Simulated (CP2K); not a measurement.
# C2HF5O ((difluoromethoxy)(trifluoro)methane), step by step, part 2 of 2

CP2K 2026.2.

## (3) A short trajectory at RM1 (NVT dynamics, thermostat NOSE) (run 2)

Input file calc.inp:

```
&GLOBAL
 PROJECT_NAME calc
 RUN_TYPE MD
 PRINT_LEVEL LOW
 SEED 4401
&END GLOBAL

&FORCE_EVAL
 METHOD Quickstep
 &DFT
  &QS
   METHOD RM1
   EPS_DEFAULT 1.0E-10
   &SE
    &COULOMB
     CUTOFF [angstrom] 50
     RC_RANGE [angstrom] 0
    &END COULOMB
    &EXCHANGE
     CUTOFF [angstrom] 50
     RC_RANGE [angstrom] 0
    &END EXCHANGE
   &END SE
  &END QS
  ! no periodic images
  &POISSON
   PERIODIC NONE
   POISSON_SOLVER ANALYTIC
  &END POISSON
  ! SCF settings
  &SCF
   SCF_GUESS ATOMIC
   EPS_SCF 1.0E-07
   MAX_SCF 100
   ADDED_MOS 2
   &DIAGONALIZATION
    ALGORITHM STANDARD
   &END DIAGONALIZATION
   &MIXING
    METHOD DIRECT_P_MIXING
    ALPHA 0.4
   &END MIXING
  &END SCF
  &PRINT
   &MOMENTS
    PERIODIC F
    REFERENCE COM
    MAX_MOMENT 1
   &END MOMENTS
   &MULLIKEN OFF
   &END MULLIKEN
   &HIRSHFELD OFF
   &END HIRSHFELD
  &END PRINT
 &END DFT
 ! atoms, cell and kinds
 &SUBSYS
  &CELL
   ABC 12.2 13.9 13.4
   PERIODIC NONE
  &END CELL
  &COORD
   F      7.181906     6.422070     8.302925
   C      6.081250     6.294059     7.551584
   F      5.991638     4.991695     7.266375
   O      6.419556     6.858690     6.294251
   C      6.296704     8.229316     6.150594
   F      6.979247     8.895485     7.078408
   F      6.764462     8.546553     4.951260
   F      5.019554     8.603248     6.229578
   H      5.151514     6.707650     8.042346
  &END COORD
  &TOPOLOGY
   &CENTER_COORDINATES
   &END CENTER_COORDINATES
  &END TOPOLOGY
 &END SUBSYS
&END FORCE_EVAL

! ionic moves
&MOTION
 &MD
  ENSEMBLE NVT
  STEPS 50
  TIMESTEP 0.5
  TEMPERATURE 100
  &THERMOSTAT
   TYPE NOSE
   REGION GLOBAL
   &NOSE
    LENGTH 3
    TIMECON [fs] 50
   &END NOSE
  &END THERMOSTAT
 &END MD
 ! extra output
 &PRINT
  &TRAJECTORY
   &EACH
    MD 1
   &END EACH
  &END TRAJECTORY
  &FORCES ON
   &EACH
    MD 1
   &END EACH
  &END FORCES
  &RESTART OFF
  &END RESTART
  &RESTART_HISTORY OFF
  &END RESTART_HISTORY
 &END PRINT
&END MOTION
```

Launch:

```sh
$ OMP_NUM_THREADS=1 cp2k.psmp -i calc.inp > calc.out 2>&1
```

The log of the run:

```text
CP2K| version string:                                       CP2K version 2026.2
 CP2K| Input file name                                                  calc.inp

 GLOBAL| Basis set file name                                           BASIS_SET
 GLOBAL| Potential file name                                           POTENTIAL
 GLOBAL| Coordinate file name                                      __STD_INPUT__
 GLOBAL| Method name                                                        CP2K
 GLOBAL| Project name                                                       calc
 GLOBAL| Run type                                                             MD
 GLOBAL| FFT library                                                       FFTW3
 GLOBAL| Diagonalization library                                       ScaLAPACK
 GLOBAL| Global print level                                                  LOW
 GLOBAL| Total number of message passing processes                             1
 GLOBAL| Number of threads for this process                                    1
 GLOBAL| CPU model name                          AMD EPYC 7R43 64-Core Processor

 GENERATE|  Preliminary Number of Bonds generated:                             0
 GENERATE|  Achieved consistency in connectivity generation.

                                   2008 - 2015

 SEMIEMPIRICAL|                             Coulomb Integral cutoff/taper values
 SEMIEMPIRICAL| Cutoff [a.u.]                                             94.486
 SEMIEMPIRICAL| Taper  [a.u.]                                             94.486
 SEMIEMPIRICAL| Range  [a.u.]                                              0.000

 SEMIEMPIRICAL|                            Exchange Integral cutoff/taper values
 SEMIEMPIRICAL| Cutoff [a.u.]                                             94.486
 SEMIEMPIRICAL| Taper  [a.u.]                                             94.486
 SEMIEMPIRICAL| Range  [a.u.]                                              0.000

 TOTAL NUMBERS AND MAXIMUM NUMBERS

  Total number of            - Atomic kinds:                                   4
                             - Atoms:                                          9
                             - Shell sets:                                    17
                             - Shells:                                        17
                             - Primitive Cartesian functions:                102
                             - Cartesian basis functions:                     33
                             - Spherical basis functions:                     33

  Maximum angular momentum of the orbital basis functions:                     1

 SCF PARAMETERS         Density guess:                                    ATOMIC
                        --------------------------------------------------------
                        max_scf:                                             100
                        max_scf_history:                                       0
                        max_diis:                                              4
                        --------------------------------------------------------
                        eps_scf:                                        1.00E-07
                        eps_scf_history:                                0.00E+00
                        eps_diis:                                       1.00E-01
                        eps_eigval:                                     1.00E-05
                        --------------------------------------------------------
                        level_shift [a.u.]:                             0.000000
                        added MOs                                         2    0
                        --------------------------------------------------------
                        Mixing method:                           DIRECT_P_MIXING
                        --------------------------------------------------------
                        No outer SCF

 MD_PAR| Molecular dynamics protocol (MD input parameters)
 MD_PAR| Ensemble type                                                       NVT
 MD_PAR| Number of time steps                                                 50
 MD_PAR| Time step [fs]                                                 0.500000
 MD_PAR| Temperature [K]                                              100.000000
 MD_PAR| Temperature tolerance [K]                                      0.000000
 MD_PAR| Print MD information every                                    1 step(s)
 MD_PAR| File type   Print frequency [steps]                          File names
 MD_PAR| Coordinates          1                                   calc-pos-1.xyz
 MD_PAR| Velocities           1                                   calc-vel-1.xyz
 MD_PAR| Energies             1                                      calc-1.ener
 MD_PAR| Dump                20                                   calc-1.restart

 ROT| Rotational analysis information
 ROT| Principal axes and moments of inertia [a.u.]
 ROT|                           1                   2                   3
 ROT| Eigenvalues      8.71226922392E+05   2.37944016234E+06   2.61214822543E+06
 ROT|      x              0.037672054781      0.603149405920      0.796738106549
 ROT|      y             -0.855269340008      0.431810365451     -0.286450980676
 ROT|      z              0.516812511778      0.670634477511     -0.532122378070
 ROT| Number of rotovibrational vectors                                        6

[... 69 lines left out ...]
  Heat of formation [kcal/mol]:                              -322.59849099834793
[... 56 lines left out ...]
  Heat of formation [kcal/mol]:                              -322.57377368927519
[... 60 lines left out ...]
  Heat of formation [kcal/mol]:                              -322.50306592087753
[... 60 lines left out ...]
  Heat of formation [kcal/mol]:                              -322.39236370906258
[... 60 lines left out ...]
  Heat of formation [kcal/mol]:                              -322.25155677808669
[... 62 lines left out ...]
  Heat of formation [kcal/mol]:                              -322.09327778608179
[... 60 lines left out ...]
  Heat of formation [kcal/mol]:                              -321.93140579941047
[... 60 lines left out ...]
  Heat of formation [kcal/mol]:                              -321.77944876739269
[... 60 lines left out ...]
  Heat of formation [kcal/mol]:                              -321.64905450054937
[... 60 lines left out ...]
  Heat of formation [kcal/mol]:                              -321.54884968460078
[... 60 lines left out ...]
  Heat of formation [kcal/mol]:                              -321.48373060349633
[... 60 lines left out ...]
  Heat of formation [kcal/mol]:                              -321.45464214951738
[... 60 lines left out ...]
  Heat of formation [kcal/mol]:                              -321.45880599544569
[... 60 lines left out ...]
  Heat of formation [kcal/mol]:                              -321.49030845335653
[... 60 lines left out ...]
  Heat of formation [kcal/mol]:                              -321.54093451177579
[... 60 lines left out ...]
  Heat of formation [kcal/mol]:                              -321.60113116171323
[... 60 lines left out ...]
  Heat of formation [kcal/mol]:                              -321.66099125113783
[... 60 lines left out ...]
  Heat of formation [kcal/mol]:                              -321.71116772113095
[... 60 lines left out ...]
  Heat of formation [kcal/mol]:                              -321.74364946789160
[... 60 lines left out ...]
  Heat of formation [kcal/mol]:                              -321.75235692273611
[... 60 lines left out ...]
  Heat of formation [kcal/mol]:                              -321.73353713686265
[... 96 lines left out ...]
  *** SCF run converged in    10 steps ***
[... 58 lines left out ...]
  *** SCF run converged in     8 steps ***
[... 58 lines left out ...]
  *** SCF run converged in     8 steps ***
[... 58 lines left out ...]
  *** SCF run converged in     8 steps ***
[... 58 lines left out ...]
  *** SCF run converged in     8 steps ***
[... 60 lines left out ...]
  *** SCF run converged in    10 steps ***
[... 60 lines left out ...]
  *** SCF run converged in    10 steps ***
[... 60 lines left out ...]
  *** SCF run converged in    10 steps ***
[... 60 lines left out ...]
  *** SCF run converged in    10 steps ***
[... 60 lines left out ...]
  *** SCF run converged in    10 steps ***
[... 60 lines left out ...]
  *** SCF run converged in    10 steps ***
[... 60 lines left out ...]
  *** SCF run converged in    10 steps ***
[... 60 lines left out ...]
  *** SCF run converged in    10 steps ***
[... 60 lines left out ...]
  *** SCF run converged in    10 steps ***
[... 60 lines left out ...]
  *** SCF run converged in    10 steps ***
[... 60 lines left out ...]
  *** SCF run converged in    10 steps ***
[... 60 lines left out ...]
  *** SCF run converged in    10 steps ***
[... 60 lines left out ...]
  *** SCF run converged in    10 steps ***
[... 60 lines left out ...]
  *** SCF run converged in    10 steps ***
[... 60 lines left out ...]
  *** SCF run converged in    10 steps ***
[... 60 lines left out ...]
  *** SCF run converged in    10 steps ***
[... 60 lines left out ...]
  *** SCF run converged in    10 steps ***
[... 1 line left out ...]
  Core-core repulsion energy [eV]:                           6257.59871554699203
  Core Hamiltonian energy [eV]:                             -5107.31283501815960
  Two-electron integral energy [eV]:                        -8341.39649156329688
  Electronic energy [eV]:                                   -9278.01108079980804

  Total energy [eV]:                                        -3020.41236525281602

  Atomic reference energy [eV]:                              3006.47303224842062
  Heat of formation [kcal/mol]:                              -321.44868096094439

 SE_DIPOLE| Dipole type                                             non-periodic
 SE_DIPOLE| Moment [a.u.]           0.66234481      -0.24305788      -0.57119723
 SE_DIPOLE| Moment [Debye]          1.68351242      -0.61779146      -1.45183842
 SE_DIPOLE| Derivative [a.u.]      -0.00008150       0.00003630      -0.00001928

 ENERGY| Total FORCE_EVAL ( QS ) energy [hartree]           -110.998116860752106

 MD| ***************************************************************************
 MD| Step number                                                              49
 MD| Time [fs]                                                         24.500000
 MD| Conserved quantity [hartree]                            -0.110996458639E+03
 MD| ---------------------------------------------------------------------------
 MD|                                          Instantaneous             Averages
 MD| CPU time per MD step [s]                      0.034121             0.041589
 MD| Energy drift per atom [K]           0.247832180453E+00   0.182872551188E+00
 MD| Potential energy [hartree]         -0.110998116861E+03  -0.110998165834E+03
 MD| Kinetic energy [hartree]            0.203796800270E-02   0.180713908886E-02
 MD| Temperature [K]                              61.289393            54.347496
 MD| ***************************************************************************
 MD| Estimated peak process memory after this step [MiB]                     189

 --------------------------
 MD STEP:           50 / 50
 --------------------------

 Extrapolation method: ASPC

 Number of electrons:                                                         50
 Number of occupied orbitals:                                                 25
 Number of molecular orbitals:                                                27

 Number of orbital functions:                                                 33
 Number of independent orbital functions:                                     33

 SCF WAVEFUNCTION OPTIMIZATION

  Step     Update method      Time    Convergence         Total energy    Change
  ------------------------------------------------------------------------------
     1 P_Mix/Diag. 0.40E+00    0.0     0.00041307      -110.9981444039 -1.11E+02
     2 P_Mix/Diag. 0.40E+00    0.0     0.00032193      -110.9981451758 -7.72E-07
     3 DIIS/Diag.  0.37E-04    0.0     0.00041266      -110.9981457422 -5.66E-07
     4 DIIS/Diag.  0.23E-04    0.0     0.00004518      -110.9981469206 -1.18E-06
     5 DIIS/Diag.  0.34E-04    0.0     0.00002978      -110.9981469061  1.45E-08
     6 DIIS/Diag.  0.27E-04    0.0     0.00011309      -110.9981469161 -1.01E-08
     7 DIIS/Diag.  0.55E-06    0.0     0.00000116      -110.9981469328 -1.67E-08
     8 DIIS/Diag.  0.24E-06    0.0     0.00000056      -110.9981469328 -4.06E-12
     9 DIIS/Diag.  0.14E-06    0.0     0.00000034      -110.9981469328 -8.24E-13
    10 DIIS/Diag.  0.50E-07    0.0     0.00000006      -110.9981469328 -3.13E-13

  *** SCF run converged in    10 steps ***

  Core-core repulsion energy [eV]:                           6258.33088841034350
  Core Hamiltonian energy [eV]:                             -5107.41870839319563
  Two-electron integral energy [eV]:                        -8342.65072714607959
  Electronic energy [eV]:                                   -9278.74407196623542

  Total energy [eV]:                                        -3020.41318355589283

  Atomic reference energy [eV]:                              3006.47303224842062
  Heat of formation [kcal/mol]:                              -321.46755147968344

 SE_DIPOLE| Dipole type                                             non-periodic
 SE_DIPOLE| Moment [a.u.]           0.66118256      -0.23754572      -0.57239855
 SE_DIPOLE| Moment [Debye]          1.68055829      -0.60378095      -1.45489186
 SE_DIPOLE| Derivative [a.u.]      -0.00006289       0.00005729       0.00000527

 ENERGY| Total FORCE_EVAL ( QS ) energy [hartree]           -110.998146932838068

 MD| ***************************************************************************
 MD| Step number                                                              50
 MD| Time [fs]                                                         25.000000
 MD| Conserved quantity [hartree]                            -0.110996458443E+03
 MD| ---------------------------------------------------------------------------
 MD|                                          Instantaneous             Averages
 MD| CPU time per MD step [s]                      0.034464             0.041446
 MD| Energy drift per atom [K]           0.254718581929E+00   0.184309471803E+00
 MD| Potential energy [hartree]         -0.110998146933E+03  -0.110998165456E+03
 MD| Kinetic energy [hartree]            0.208528197870E-02   0.181270194665E-02
 MD| Temperature [K]                              62.712303            54.514792
 MD| ***************************************************************************
 MD| Estimated peak process memory after this step [MiB]                     189

 MEMORY| Estimated peak process memory [MiB]                                 189

 -------------------------------------------------------------------------------
 -                                                                             -
 -                                T I M I N G                                  -
 -                                                                             -
 -------------------------------------------------------------------------------
 SUBROUTINE                       CALLS  ASD         SELF TIME        TOTAL TIME
                                MAXIMUM       AVERAGE  MAXIMUM  AVERAGE  MAXIMUM
 CP2K                                 1  1.0    0.007    0.007    2.101    2.101
 qs_mol_dyn_low                       1  2.0    0.010    0.010    2.082    2.082
 qs_forces                           51  4.0    0.005    0.005    1.854    1.854
 velocity_verlet                     50  3.0    0.010    0.010    1.783    1.783
 qs_energies                         51  5.0    0.003    0.003    1.674    1.674
 scf_env_do_scf                      51  6.0    0.002    0.002    1.472    1.472
 scf_env_do_scf_inner_loop          514  7.0    0.032    0.032    1.470    1.470
 qs_scf_new_mos                     514  8.0    0.006    0.006    1.066    1.066
 calculate_dm_sparse                564  9.0    0.004    0.004    0.638    0.638
 cp_dbcsr_plus_fm_fm_t              564 10.0    0.008    0.008    0.632    0.632
 dbcsr_multiply_generic             564 11.0    0.023    0.023    0.478    0.478
 rebuild_ks_matrix                  565  8.7    0.001    0.001    0.369    0.369
 build_se_fock_matrix               565  9.7    0.008    0.008    0.367    0.367
 qs_ks_update_qs_env                514  8.0    0.003    0.003    0.300    0.300
 make_m2s                          1128 12.0    0.014    0.014    0.274    0.274
 -------------------------------------------------------------------------------

 -------------------------------------------------------------------------------
```

It took 3.6 s on 1 thread of AMD EPYC 7R43 (Zen 3), shared host; peak memory 0.18 GiB.

The path in brief:

```tsv
step	potential energy change (eV)	largest force (eV/Å)	temperature (K)
0	0.0000	0.0111	100
3	0.0089	0.7634	91
6	0.0289	1.3779	71
9	0.0455	1.6902	53
12	0.0494	1.6158	50
15	0.0433	1.2391	57
18	0.0371	0.9625	65
21	0.0396	0.9562	63
24	0.0521	1.1633	50
27	0.0684	1.7002	33
30	0.0784	1.9599	23
33	0.0764	1.9002	25
36	0.0653	1.5388	38
39	0.0535	0.9761	52
42	0.0477	1.0312	60
45	0.0482	1.4257	61
48	0.0500	1.5811	61
50	0.0490	1.7202	63
```

## (4) Summary of results

The summary covers parts 1 to 2.

| quantity | value |
| --- | --- |
| run 1, RM1: total energy at the end | -110.99995 Eh |
| run 1, RM1: dipole moment | 2.25 D |
| run 1, RM1: heat of formation | -322.6 kcal/mol |
| run 2, RM1: potential energy of the last frame | -110.99815 Eh |

**Reading.** The optimisation (run 1, RM1) took 8 steps. The run spans only 25 fs, so it is not equilibrated: the temperature averages 45 K over its second half, against 100 K at the start, as kinetic energy flows into the vibrations of a start near a minimum.
